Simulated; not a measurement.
# Mn2S3: one candidate structure, part 2 of 3

Aim: relax Mn2S3 from this start, tetradymite type (R-3m, No. 166), and see where it ends.

DFT PBE, scalar-relativistic, plane waves, PAW.

### 4 Full relaxation

input.yaml

```yaml
crystal:
  lattice:
    - [1.7412659204, 1.0053203479, 8.8556680915]
    - [-1.7412659204, 1.0053203479, 8.8556680915]
    - [0.0, -2.0106406958, 8.8556680915]
  atoms:
    - { symbol: Mn, position: [0.3922041899, 0.3922041899, 0.3922041899], spin: 3.8 }
    - { symbol: Mn, position: [0.6077958101, 0.6077958101, 0.6077958101], spin: 3.8 }
    - { symbol: S, position: [0.0, 0.0, 0.0] }
    - { symbol: S, position: [0.2288702544, 0.2288702544, 0.2288702544] }
    - { symbol: S, position: [0.7711297456, 0.7711297456, 0.7711297456] }
basis:
  ecutwfc: 420
kpoints:
  mp_grid: { grid: [12, 12, 12] }
hamiltonian:
  xc: pbe
scf:
  occupations: { method: gaussian, width: 0.1 }
output:
  forces: true
  stress: true
  eigenvalues: true
  populations: true
magnetization:
  spin_polarized: true
relax:
  adjacent_minimum: "off"
  f_tol: 0.01
  max_steps: 80
  cell: { stress_tol: 0.05 }
```

Command:

```sh
$ dft run input.yaml --threads 1 --pin off --max-ram 2560MiB --backend cpu --events-out ev --progress --plain --runs-dir out
```

Log:

```text
Warning: RAYON_NUM_THREADS=1 ignored (pool sized by the plan → 1); use --threads N
basis.fft_grid_basis auto: the FFT boxes are laid along the combinations [[1, 0, -1], [0, 1, -1], [0, 0, 1]] of the cell's own vectors, 3.483, 3.483 and 9.081 Å long. The dense box has 24×24×64 points. Along the cell's own vectors, as sized, it would have 64×64×64, 7.11 times as many. Of the 12 symmetry operations that the crystal satisfies within crystal.symmetry.tolerance (time reversal apart; of a slab, those that keep its plane) the dense box along the cell's own vectors carries 12, and the one as laid loses 8 of those. basis.fft_grid_basis: typed keeps the cell's own vectors: state it where this run's energies or levels are differenced outside the engine with another run's, or held beside a run that keeps those vectors.
Engine: dft, x86_64-unknown-linux-gnu
Pseudopotentials: kind: paw
Pseudopotential: Mn, paw, valence charge 15, recommended cutoff 420 eV (normal), Mn.paw
Pseudopotential: S, paw, valence charge 6, recommended cutoff 420 eV (normal), S.paw
Functional definition: PBE
  parameter kappa = 0.804
  parameter beta = 0.06672455060314922
  exchange = pbe_x(kappa = kappa, mu = beta*pi^2/3)
  correlation = pbe_c(beta = beta)
Crystal: 5 atoms, lattice volume = 93.013 Å³
Basis set: ecut = 420 eV, 1811 PW (Γ), FFT grids on a1−a3, a2−a3, a3, exchange–correlation on 48×48×128 points (8 copies of the dense FFT grid, shifted against one another)
Bands: 34, of which v1, the nominal top of the filled ones, is band 24 counted from 1 (23 counted from 0)
Symmetry: 12 space group operations
Space group: R-3m (ITA 166), of the structure as read, at distance tolerance 4.5e-5 Å
Magnetic group: BNS 166.97 (UNI 1327), of the structure as read, at distance tolerance 4.5e-5 Å
k-points: 189 of 1728
Non-local potential: Mn, projectors of the file, l = 0: 3, l = 1: 2, l = 2: 3, l = 3: 1
Non-local potential: S, projectors of the file, l = 0: 2, l = 1: 2, l = 2: 2
PAW form: soft (Blöchl's): semilocal exchange-correlation on the pseudo side does not see the compensation charge
PAW one-centre angular grid: Mn, 590 points (default); XC on 64 Gauss nodes
PAW one-centre angular grid: S, 110 points (default); XC on 64 Gauss nodes
Initial density: superposition of atomic densities (chi_scale 0.1, normalization cell, long waves kept (reshape's long-wave potential 0.62 eV rms))
Starting moments: Σ|m| = 7.6 μB on 2 of 5 sites
Initial wavefunctions: pseudopotential atomic-orbital guess
Functional: x = pbe(κ = 0.804, μ = 0.2195149727645171), c = pbe(β = 0.06672455060314922)
SCF iter   1: F=—  HF=-10506.292670 eV  |F-HF|=—  |Δ(HF+E_count)|=         —  Δρ=5.71e-2 (↑5.71e-2 ↓3.23e-2)  dr2=1.38e1  dr2_m=2.74e-1  M=7.488 μB ∫|m|=7.794 μB  β_m=0.30  ethr=3.10e-3  ⟨swp⟩=6.4  Hψ=54673  notcnv=0
Mixer restart at iter 1: flushing history
preconditioner: auto → Kerker (q_TF=auto, 2.443 Å⁻¹)  [metal: Δε(μ)=0.001 eV  Ē_g=8.239 eV  σ=0.100 eV  W_gap=0.01  n_scr=30 (ndim 8)  ℏωp=21.8 eV  f_vac=0.032  D(μ)=4.75/eV (n_scr^D=44)]
spin=Collinear: Kerker preconditioning applied to the charge; magnetization (m = ρ↑ − ρ↓) channel mixes plain (no charge-response kernel on spin).
SCF iter   2: F=—  HF=-10506.784080 eV  |F-HF|=—  |Δ(HF+E_count)|=   4.91e-1  Δρ=2.39e-2 (↑2.39e-2 ↓1.83e-2)  dr2=5.34e0  dr2_m=7.22e-2  M=7.511 μB ∫|m|=7.792 μB  β_m=0.41  ethr=3.10e-3  ⟨swp⟩=3.3  Hψ=26401  notcnv=0  defer=1046
SCF iter   3: F=—  HF=-10506.743455 eV  |F-HF|=—  |Δ(HF+E_count)|=   4.06e-2  Δρ=9.66e-3 (↑9.33e-3 ↓9.66e-3)  dr2=1.99e0  dr2_m=1.01e-2  M=7.548 μB ∫|m|=7.802 μB  β_m=0.55  ethr=3.10e-3  ⟨swp⟩=2.8  Hψ=19851  notcnv=0  defer=1032
SCF iter   4: F=—  HF=-10506.335867 eV  |F-HF|=—  |Δ(HF+E_count)|=   4.08e-1  Δρ=7.91e-3 (↑7.91e-3 ↓5.89e-3)  dr2=3.07e-1  dr2_m=2.64e-3  M=7.647 μB ∫|m|=7.860 μB  β_m=0.77  ethr=3.10e-3  ⟨swp⟩=2.8  Hψ=20298  notcnv=0  defer=1019
SCF iter   5: F=—  HF=-10506.407369 eV  |F-HF|=—  |Δ(HF+E_count)|=   7.15e-2  Δρ=5.09e-3 (↑5.09e-3 ↓2.22e-3)  dr2=5.74e-2  dr2_m=7.92e-3  M=7.737 μB ∫|m|=7.942 μB  β_m=0.89  ethr=6.40e-4  ⟨swp⟩=2.5  Hψ=23408  notcnv=0  defer=996
SCF iter   6: F=—  HF=-10506.410958 eV  |F-HF|=—  |Δ(HF+E_count)|=         —  Δρ=2.02e-3 (↑2.02e-3 ↓1.17e-3)  dr2=2.08e-2  dr2_m=2.16e-4  M=7.776 μB ∫|m|=7.985 μB  β_m=0.89  ethr=1.20e-4  ⟨swp⟩=2.3  Hψ=19445  notcnv=0  defer=997
Mixer restart at iter 6: flushing history
SCF iter   7: F=—  HF=-10506.412553 eV  |F-HF|=—  |Δ(HF+E_count)|=   1.59e-3  Δρ=1.96e-3 (↑1.96e-3 ↓8.61e-4)  dr2=7.35e-3  dr2_m=3.07e-4  M=7.776 μB ∫|m|=7.981 μB  β_m=0.71  ethr=4.33e-5  ⟨swp⟩=2.4  Hψ=21311  notcnv=0  defer=997
SCF iter   8: F=—  HF=-10506.411650 eV  |F-HF|=—  |Δ(HF+E_count)|=   9.02e-4  Δρ=6.49e-4 (↑6.49e-4 ↓3.52e-4)  dr2=4.28e-3  dr2_m=4.52e-5  M=7.781 μB ∫|m|=7.987 μB  β_m=0.75  ethr=1.53e-5  ⟨swp⟩=2.1  Hψ=21914  notcnv=0  defer=997
SCF iter   9: F=—  HF=-10506.411949 eV  |F-HF|=—  |Δ(HF+E_count)|=   2.98e-4  Δρ=2.17e-4 (↑2.17e-4 ↓2.15e-4)  dr2=1.60e-3  dr2_m=9.30e-7  M=7.783 μB ∫|m|=7.989 μB  β_m=0.81  ethr=8.93e-6  ⟨swp⟩=1.2  Hψ=12911  notcnv=0  defer=997
SCF iter  10: F=—  HF=-10506.412075 eV  |F-HF|=—  |Δ(HF+E_count)|=   1.26e-4  Δρ=8.81e-5 (↑8.81e-5 ↓6.39e-5)  dr2=9.24e-5  dr2_m=4.00e-7  M=7.786 μB ∫|m|=7.991 μB  β_m=0.80  ethr=3.33e-6  ⟨swp⟩=2.0  Hψ=16739  notcnv=0  defer=997
SCF iter  11: F=—  HF=-10506.412071 eV  |F-HF|=—  |Δ(HF+E_count)|=   3.90e-6  Δρ=5.65e-5 (↑4.71e-5 ↓5.65e-5)  dr2=1.74e-5  dr2_m=7.04e-8  M=7.786 μB ∫|m|=7.991 μB  β_m=0.90  ethr=1.93e-7  ⟨swp⟩=2.0  Hψ=16766  notcnv=0  defer=997
SCF iter  12: F=—  HF=-10506.412070 eV  |F-HF|=—  |Δ(HF+E_count)|=   6.71e-7  Δρ=2.61e-5 (↑2.61e-5 ↓1.53e-5)  dr2=1.10e-6  dr2_m=3.00e-8  M=7.786 μB ∫|m|=7.991 μB  β_m=0.95  ethr=3.62e-8  ⟨swp⟩=2.1  Hψ=16535  notcnv=0  defer=997
SCF iter  13: F=—  HF=-10506.412071 eV  |F-HF|=—  |Δ(HF+E_count)|=   4.31e-7  Δρ=6.70e-6 (↑5.26e-6 ↓6.70e-6)  dr2=1.18e-7  dr2_m=8.64e-10  M=7.786 μB ∫|m|=7.991 μB  β_m=0.97  ethr=2.30e-9  ⟨swp⟩=2.0  Hψ=17386  notcnv=0  defer=997
SCF iter  14: F=—  HF=-10506.412071 eV  |F-HF|=—  |Δ(HF+E_count)|=   5.49e-8  Δρ=9.61e-7 (↑9.61e-7 ↓9.17e-7)  dr2=3.94e-9  dr2_m=1.08e-11  M=7.786 μB ∫|m|=7.991 μB  β_m=0.97  ethr=2.46e-10  ⟨swp⟩=2.1  Hψ=18735  notcnv=0  defer=997
SCF iter  15: F=-10506.412071 eV  HF=-10506.412071 eV  |F-HF|=5.04e-10  |Δ(HF+E_count)|=   2.43e-9  Δρ=2.83e-7 (↑2.83e-7 ↓2.56e-7)  dr2=3.82e-10  dr2_m=2.60e-12  M=7.786 μB ∫|m|=7.991 μB  ethr=8.21e-12  ⟨swp⟩=8.8  Hψ=49808  notcnv=0
SCF 1 converged in 15 iterations: F = -10506.412071 eV  dr2 = 3.82e-10
relax step   1: F+E_penalty+E_count = -10506.41207058 eV  Δ(F+E_penalty+E_count) = +0.000e0 eV  max|allowed force component| = 6.457e-2 eV/Å  Δτ_max = 0.0000 Å  P = +0.259 GPa  Ω = 93.013 Å³  (15 SCF iters, dr2 threshold 1.00e-7 eV, accepted)
[... 17 lines left out ...]
relax step   2: F+E_penalty+E_count = -10506.41423866 eV  Δ(F+E_penalty+E_count) = -2.168e-3 eV  max|allowed force component| = 1.804e-2 eV/Å  Δτ_max = 0.0131 Å  P = +0.154 GPa  Ω = 93.720 Å³  energy of the carried Pulay correction = -1.216e-4 eV  (8 SCF iters, dr2 threshold 5.00e-7 eV, accepted)
[... 15 lines left out ...]
relax step   3: F+E_penalty+E_count = -10506.41576699 eV  Δ(F+E_penalty+E_count) = -1.528e-3 eV  max|allowed force component| = 1.086e-2 eV/Å  Δτ_max = 0.0445 Å  P = +0.055 GPa  Ω = 95.464 Å³  energy of the carried Pulay correction = -4.176e-4 eV  (9 SCF iters, dr2 threshold 1.46e-7 eV, accepted)
[... 16 lines left out ...]
relax step   4: F+E_penalty+E_count = -10506.41592072 eV  Δ(F+E_penalty+E_count) = -1.537e-4 eV  max|allowed force component| = 8.767e-3 eV/Å  Δτ_max = 0.0219 Å  P = +0.009 GPa  Ω = 96.299 Å³  energy of the carried Pulay correction = -5.575e-4 eV  (10 SCF iters, dr2 threshold 1.16e-8 eV, accepted)
[... 18 lines left out ...]
relax step   5: F+E_penalty+E_count = -10506.41591011 eV  Δ(F+E_penalty+E_count) = +1.061e-5 eV  max|allowed force component| = 4.412e-3 eV/Å  Δτ_max = 0.0103 Å  P = -0.008 GPa  Ω = 96.675 Å³  energy of the carried Pulay correction = -6.200e-4 eV  (12 SCF iters, accepted)
[... 15 lines left out ...]
relax step   6: F+E_penalty+E_count = -10506.41658103 eV  Δ(F+E_penalty+E_count) = -6.709e-4 eV  max|allowed force component| = 4.320e-3 eV/Å  Δτ_max = 0.0000 Å  P = -0.004 GPa  Ω = 96.675 Å³  stress off target by 1.67e-2 GPa  SCF on the basis re-selected at this cell (its energy is not comparable with the rows above)  (10 SCF iters)
basis re-selected at this cell: Δ(F+E_penalty+E_count) = -6.709e-4 eV, ΔP = +0.004 GPa vs the last step (what re-selecting the basis moved, of the pressure what is left beyond the Pulay correction that the steps carried, after the strain that the cell walked since its last selection, with what the two solves' SCF thresholds leave and, on support functions, any second-order correction that the steps lacked; it is no measure of the basis error at this ecutwfc). This SCF's stress stands 1.67e-2 GPa from its target on what of the cell is left free (relax.cell.stress_tol is 5.00e-2 GPa) and its largest allowed force component is 4.32e-3 eV/Å (relax.f_tol is 1.00e-2 eV/Å): within both
SCF converged after 10 iterations
Magnetization: 7.8423 μB (27.9212 up, 20.0788 down)
Absolute magnetization: 8.0432 μB (∫|ρ↑−ρ↓|, with the PAW one-centre terms)
Spin contamination: 0.2065 ħ² per cell (⟨S²⟩ above its minimum at these occupations)
Per-site moments (μB) at R_I (Å): [(3.504565837328407, 0.9679871933509815), (3.504565837328404, 0.9679871933509795), (0.018980416211478477, 1.0551705486874594), (-0.004752822378535544, 0.9679871933509795), (-0.00475282237853583, 0.9679871933509815)]
Free energy (F): -10506.416581 eV
Harris-Foulkes:  -10506.416581 eV  (|F-HF|=3.64e-12)
Internal energy: -10506.403294 eV  (E = F + TS)
E sigma→0 (E₀):  -10506.409937 eV
Entropy (-TS):   -0.013287 eV (-2.657 meV/atom)
Fermi energy:    7.989037 eV
--- Per-component energies (eV) ---
  E_band       = -688.098596
  E_kinetic    = 919.548876
  E_local      = -7136.236716  (includes V_loc(G=0)·N_el)
  E_nonlocal   = 579.078190
  E_hartree    = 3058.526716
  E_xc         = -515.177837
  E_vxc        = -548.589078  (∫ρ·V_xc dr)
  E_paw        = -4406.171379  (= ΣΔE_a)
  E_vpaw       = -618.953463  (= ΣTr[D̂ρ^β])
  E_aug_tail   = -0.000014  (compensation charges beyond the density's cutoff)
  E_ewald      = -3005.971129
  E_smearing   = -0.013287  (= −TS)
  E_closure    = 0.000000  (closes the sum)
  Σ components = -10506.416581   (vs F -10506.416581, Δ=0.00e0)
--- Forces (eV/Å), atoms counted from 1 ---
  atom   1  Mn    -0.00000000     0.00000000    -0.00431967
  atom   2  Mn     0.00000000    -0.00000000     0.00431967
  atom   3  S      0.00000000     0.00000000     0.00000000
  atom   4  S      0.00000000    -0.00000000    -0.00246859
  atom   5  S     -0.00000000     0.00000000     0.00246859
  max |Σ_I F_I| component: 4.63e-18 eV/Å
--- Stress (GPa, compression-positive) ---
       -0.014077       0.000000      -0.000000
        0.000000      -0.014077      -0.000000
       -0.000000      -0.000000       0.016696
  P = ⅓ Tr σ = -0.0038 GPa (-0.038 kbar)
--- Band table (eV; the first three rows and the last of 378) ---
  k-point 0 ↑: bands = ["-73.9434", "-73.9432", "-42.6811", "-42.6773", "-42.6663", "-42.6663", "-42.6659", "-42.6659", "-6.8478", "-5.5315", "-5.0299", "1.7495", "3.1983", "3.2062", "3.2062", "3.7290", "3.7290", "4.7414", "4.7414", "4.9178", "4.9178", "5.1873", "5.9522", "6.7834", "6.7834", "7.2126", "8.5973", "8.5973", "9.2280", "9.2280", "12.0896", "12.8139", "13.9847", "14.9665"]
[... 3 lines left out ...]
--- Relaxed structure (5 steps of the walk, 5 accepted, 1 SCFs on fresh bases) ---
  F+E_penalty+E_count = -10506.41658103 eV   max|allowed force component| = 4.320e-3 eV/Å   (the final SCF, on the basis selected at the relaxed cell)
  cell:  # Å, volume = 96.6747 Å³
    - [1.7414904902078843, 1.0054500033126967, 9.201952125673436]
    - [-1.7414904902078843, 1.0054500033126967, 9.201952125673436]
    - [-3.3673114814401726e-34, -2.0109000066253913, 9.201952125673436]
  atoms:
    - { symbol: Mn, position: [0.3906041216763652, 0.3906041216763652, 0.3906041216763652] }
    - { symbol: Mn, position: [0.6093958783236346, 0.6093958783236346, 0.6093958783236346] }
    - { symbol: S, position: [-8.914538147684594e-35, -6.05723820018877e-35, 2.07712407496187e-34] }
    - { symbol: S, position: [0.23224803539234698, 0.23224803539234698, 0.232248035392347] }
    - { symbol: S, position: [0.7677519646076529, 0.7677519646076529, 0.767751964607653] }
--- Löwdin populations: 5 sites ---
  site symbol       q [e]    m [muB]
     0     Mn     14.0446     3.8098
     1     Mn     14.0446     3.8098
     2      S      6.6318     0.0214
     3      S      6.4611     0.0533
     4      S      6.4611     0.0533
  spilling = 0.007432 (of n_electrons = 48.000000)
```

Run time: 10 min. Hardware: 1 thread of Intel Xeon Platinum 8259CL at 2.50GHz (Skylake/Cascade Lake), shared host; peak memory 1.1 GiB.

The steps of the relaxation:

```csv
step,energy from step 1 (eV/cell),largest force component (eV/Å),pressure (GPa),volume (Å³)
1,0.0000,0.0646,0.26,93.01
2,-0.0022,0.0180,0.15,93.72
3,-0.0037,0.0109,0.06,95.46
4,-0.0038,0.0088,0.01,96.30
5,-0.0038,0.0044,-0.01,96.67
6,-0.0045,0.0043,0.00,96.67
```

Step 1 is the start. Step 6 repeats the geometry before it on a plane-wave basis chosen anew for that cell, so its energy need not be comparable with the rows above.

Lengths and angles in the start's conventional setting:

|  | before | after | change |
| --- | --- | --- | --- |
| a (Å) | 3.483 | 3.483 | 0.0 % |
| b (Å) | 3.483 | 3.483 | 0.0 % |
| c (Å) | 26.567 | 27.606 | +3.9 % |
| volume (Å³/atom) | 18.60 | 19.33 | +3.9 % |
| shortest distance (Å) | 2.347 | 2.347 | 0.0 % |
| space group (0.01 Å) | R-3m | R-3m | same |

The run keeps the 12 symmetry operations of the start, so it could not have lowered the symmetry.

Site by site:

```tsv
atom	moment in the atom's sphere (μB)	Löwdin electrons
Mn1	3.50	14.04
Mn2	3.50	14.04
S3	0.02	6.63
S4	0.00	6.46
S5	0.00	6.46
```

The Löwdin counts miss 0.36 of the 48 electrons, which the atomic orbitals do not span, so they are no charges.

[end of part 2 of 3]
